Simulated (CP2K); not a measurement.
**C4H10Si (SMILES C=C[SiH](C)C), step by step**

We compute a geometry optimisation (singlet C4H10Si, PM6), then energy and forces (doublet C4H10Si−, PM6), then a geometry optimisation (doublet C4H10Si−, PM6), then energy and gradient (singlet C4H10Si, PM6) of C4H10Si. 

The results are computed with CP2K 2026.2.

3 further runs of the same task are left out: 1 that didn't finish, 2 set aside as unsound or not needed.

### Step 1. Starting point

C4H10Si: 15 atoms, total charge 0, spin state singlet. As SMILES, `C=C[SiH](C)C`. The shape comes from a force field and isn't a relaxed structure. This is one conformer, not always the lowest. The run starts from this shape.

Bond lengths: C1–C2 1.305 Å, C2–Si3 1.826 Å, Si3–C4 1.910 Å, Si3–C5 1.847 Å, C1–H6 1.111 Å, C1–H7 1.081 Å, C2–H8 1.072 Å, Si3–H9 1.552 Å, C4–H10 1.102 Å, C4–H11 1.012 Å, C4–H12 1.104 Å, C5–H13 1.118 Å, C5–H14 1.074 Å, C5–H15 1.105 Å. Some angles: C1–C2–Si3 125.4°, C2–Si3–C4 113.3°, C2–Si3–C5 112.7°, C4–Si3–C5 110.0°, C1–C2–H8 122.4°, Si3–C2–H8 112.2°, C2–C1–H6 123.5°, C2–C1–H7 120.9°, C2–Si3–H9 106.8°, C4–Si3–H9 105.9°.

### Step 2. A geometry optimisation at PM6 (run 1)

mol.inp

```
&FORCE_EVAL
  METHOD Quickstep
  &DFT
    CHARGE 0
    MULTIPLICITY 1
    &QS
      METHOD PM6
      EPS_DEFAULT 1.0E-10
      &SE
        &COULOMB
          CUTOFF [angstrom] 50
          RC_RANGE [angstrom] 0
        &END
        &EXCHANGE
          CUTOFF [angstrom] 50
          RC_RANGE [angstrom] 0
        &END
      &END
    &END
    &POISSON
      PERIODIC NONE
      POISSON_SOLVER ANALYTIC
    &END
    &SCF
      SCF_GUESS ATOMIC
      EPS_SCF 1.0E-07
      MAX_SCF 80
      ADDED_MOS 4
      &DIAGONALIZATION
        ALGORITHM STANDARD
      &END
      &MIXING
        METHOD DIRECT_P_MIXING
        ALPHA 0.4
      &END
    &END
    &PRINT
      &MOMENTS
        PERIODIC F
        REFERENCE COM
        MAX_MOMENT 1
      &END
      &MULLIKEN OFF
      &END
      &HIRSHFELD OFF
      &END
    &END
  &END
  &SUBSYS
    &CELL
      ABC [angstrom] 15.4 14.3 13.6
      PERIODIC NONE
    &END
    &COORD
      C      5.922050     5.759400     6.669200
      C      6.828750     6.139500     7.527900
      Si     8.379550     7.010400     7.113600
      C      9.525450     6.005300     5.962000
      C      8.086550     8.690400     6.403200
      H      5.943650     6.034700     5.593300
      H      5.003350     5.295600     7.001300
      H      6.753850     5.922800     8.575000
      H      9.162650     7.189000     8.441400
      H      9.668550     5.010300     6.413200
      H     10.396650     6.489500     5.786300
      H      8.961750     5.854600     5.025000
      H      7.485850     8.657100     5.461300
      H      8.996650     9.238500     6.243800
      H      7.492650     9.289700     7.117300
    &END
  &END
&END

&MOTION
  &GEO_OPT
    OPTIMIZER BFGS
    MAX_ITER 100
    MAX_FORCE 4.5E-04
    RMS_FORCE 3.0E-04
  &END
  &PRINT
    &TRAJECTORY
      &EACH
        GEO_OPT 1
      &END
    &END
    &FORCES ON
      &EACH
        GEO_OPT 1
      &END
    &END
    &RESTART OFF
    &END
    &RESTART_HISTORY OFF
    &END
  &END
&END

&GLOBAL
  PROJECT_NAME mol
  RUN_TYPE GEO_OPT
  PRINT_LEVEL LOW
&END
```

Command:

```sh
$ OMP_NUM_THREADS=1 cp2k.psmp -i mol.inp > mol.out 2>&1
```

Standard output, shortened:

```text
CP2K| version string:                                       CP2K version 2026.2
[...]
 GLOBAL| Method name                                                        CP2K
[...]
 GLOBAL| Run type                                                        GEO_OPT
[...]
                             - Atoms:                                         15
[...]
                             - Spherical basis functions:                     35
[...]
 Number of electrons:                                                         30
[...]
     1 P_Mix/Diag. 0.40E+00    0.0     0.77768320       -16.7793236356 -1.68E+01
[...]
  *** SCF run converged in    22 steps ***
[...]
 ENERGY| Total FORCE_EVAL ( QS ) energy [hartree]            -25.686122750837399
[...]
 OPT| Step number                                                              0
[...]
 OPT| Total energy [hartree]                                      -25.6861227508
[...]
 OPT| Step number                                                              8
[...]
 OPT| Total energy [hartree]                                      -25.6980502191
[...]
 OPT| Step number                                                              9
[...]
     8 DIIS/Diag.  0.48E-07    0.0     0.00000008       -25.6980511598 -2.42E-13
  *** SCF run converged in     8 steps ***
  Core-core repulsion energy [eV]:                           2080.07613604978360
  Core Hamiltonian energy [eV]:                             -1108.79400922685613
  Two-electron integral energy [eV]:                        -3341.12332259522600
  Electronic energy [eV]:                                   -2779.35567052446868
  Total energy [eV]:                                         -699.27953447468519
  Atomic reference energy [eV]:                               698.63993093218676
  Heat of formation [kcal/mol]:                               -14.74960925384813
[...]
 ENERGY| Total FORCE_EVAL ( QS ) energy [hartree]            -25.698051159798005
[...]
```

It took 0.61 s on 1 thread of Arm Neoverse V1, shared host.

Step by step:

```tsv
step	energy from the first frame kept (eV)	largest force (eV/Å)
1	0.0000	1.2345
2	-0.0608	0.4454
3	-0.0746	0.2048
4	-0.0766	0.0616
5	-0.0769	0.0343
6	-0.0771	0.0310
7	-0.0772	0.0173
8	-0.0773	0.0103
9	-0.0773	0.0083
10	-0.0773	0.0083
```

After the run. Bond lengths: C1–C2 1.331 Å, C2–Si3 1.863 Å, Si3–C4 1.862 Å, Si3–C5 1.863 Å, C1–H6 1.084 Å, C1–H7 1.084 Å, C2–H8 1.102 Å, Si3–H9 1.468 Å, C4–H10 1.102 Å, C4–H11 1.100 Å, C4–H12 1.099 Å, C5–H13 1.099 Å, C5–H14 1.101 Å, C5–H15 1.102 Å. Some angles: C1–C2–Si3 125.8°, C2–Si3–C4 110.6°, C2–Si3–C5 110.7°, C4–Si3–C5 111.7°, C1–C2–H8 119.8°, Si3–C2–H8 114.4°, C2–C1–H6 124.4°, C2–C1–H7 123.3°, C2–Si3–H9 106.7°, C4–Si3–H9 108.5°.

### Step 3. The doublet anion: energy and gradient at PM6 (run 2)

job.inp

```
&global
  project job
  run_type ENERGY_FORCE
  print_level MEDIUM
&end
&force_eval
  method Quickstep
  &dft
    charge -1
    multiplicity 2
    unrestricted_kohn_sham T
    &qs
      method PM6
      eps_default 1.0E-10
      &se
        &coulomb
          cutoff [angstrom] 50
          rc_range [angstrom] 0
        &end
        &exchange
          cutoff [angstrom] 50
          rc_range [angstrom] 0
        &end
      &end
    &end
    &poisson
      periodic NONE
      poisson_solver ANALYTIC
    &end
    &scf
      scf_guess ATOMIC
      eps_scf 1.0E-07
      max_scf 100
      added_mos 8
      &diagonalization
        algorithm STANDARD
      &end
      &mixing
        method DIRECT_P_MIXING
        alpha 0.4
      &end
    &end
    &print
      &moments
        periodic F
        reference COM
        max_moment 1
      &end
      &mo ON
        energies T
        occupation_numbers T
        ndigits 6
        &each
          qs_scf 0
        &end
        add_last NUMERIC
      &end
      &hirshfeld OFF
      &end
    &end
  &end
  &subsys
    &cell
      abc 15.5 14.3 13.6
      periodic NONE
    &end
    &coord
      C      5.930366     5.785808     6.666421
      C      6.881408     6.125938     7.533896
      Si     8.465742     7.014425     7.120544
      C      9.509834     5.989613     5.968183
      C      8.111368     8.700483     6.412958
      H      5.970668     5.990754     5.603191
      H      5.021978     5.267664     6.952612
      H      6.763184     5.878768     8.600854
      H      9.196831     7.184953     8.382527
      H      9.715442     4.998581     6.403736
      H     10.478022     6.473745     5.770176
      H      9.017250     5.825614     4.999146
      H      7.548856     8.643006     5.470104
      H      9.041275     9.253211     6.210188
      H      7.513025     9.301419     7.116656
    &end
  &end
  &print
    &forces ON
    &end
  &end
&end
```

Command:

```sh
$ OMP_NUM_THREADS=1 cp2k.psmp -i job.inp > job.out 2>&1
```

Standard output, shortened:

```text
CP2K| version string:                                       CP2K version 2026.2
[...]
 GLOBAL| Method name                                                        CP2K
[...]
 GLOBAL| Run type                                                   ENERGY_FORCE
[...]
                             - Atoms:                                         15
[...]
                             - Spherical basis functions:                     35
[...]
 Number of electrons:                                                         16
[...]
  *** SCF run converged in    30 steps ***
  Core-core repulsion energy [eV]:                           2080.07614393729045
  Core Hamiltonian energy [eV]:                             -1128.81583452505902
  Two-electron integral energy [eV]:                        -3300.62815832238721
  Electronic energy [eV]:                                   -2779.12991368625308
  Total energy [eV]:                                         -699.05376974896217
  Atomic reference energy [eV]:                               698.63993093218676
  Heat of formation [kcal/mol]:                                -9.54335058506508
[...]
 ENERGY| Total FORCE_EVAL ( QS ) energy [hartree]            -25.689754458428027
[...]
```

Run time: 0.36 s. Hardware: 1 thread of Arm Neoverse V1, shared host.

(Part 1 of 3 ends here.)
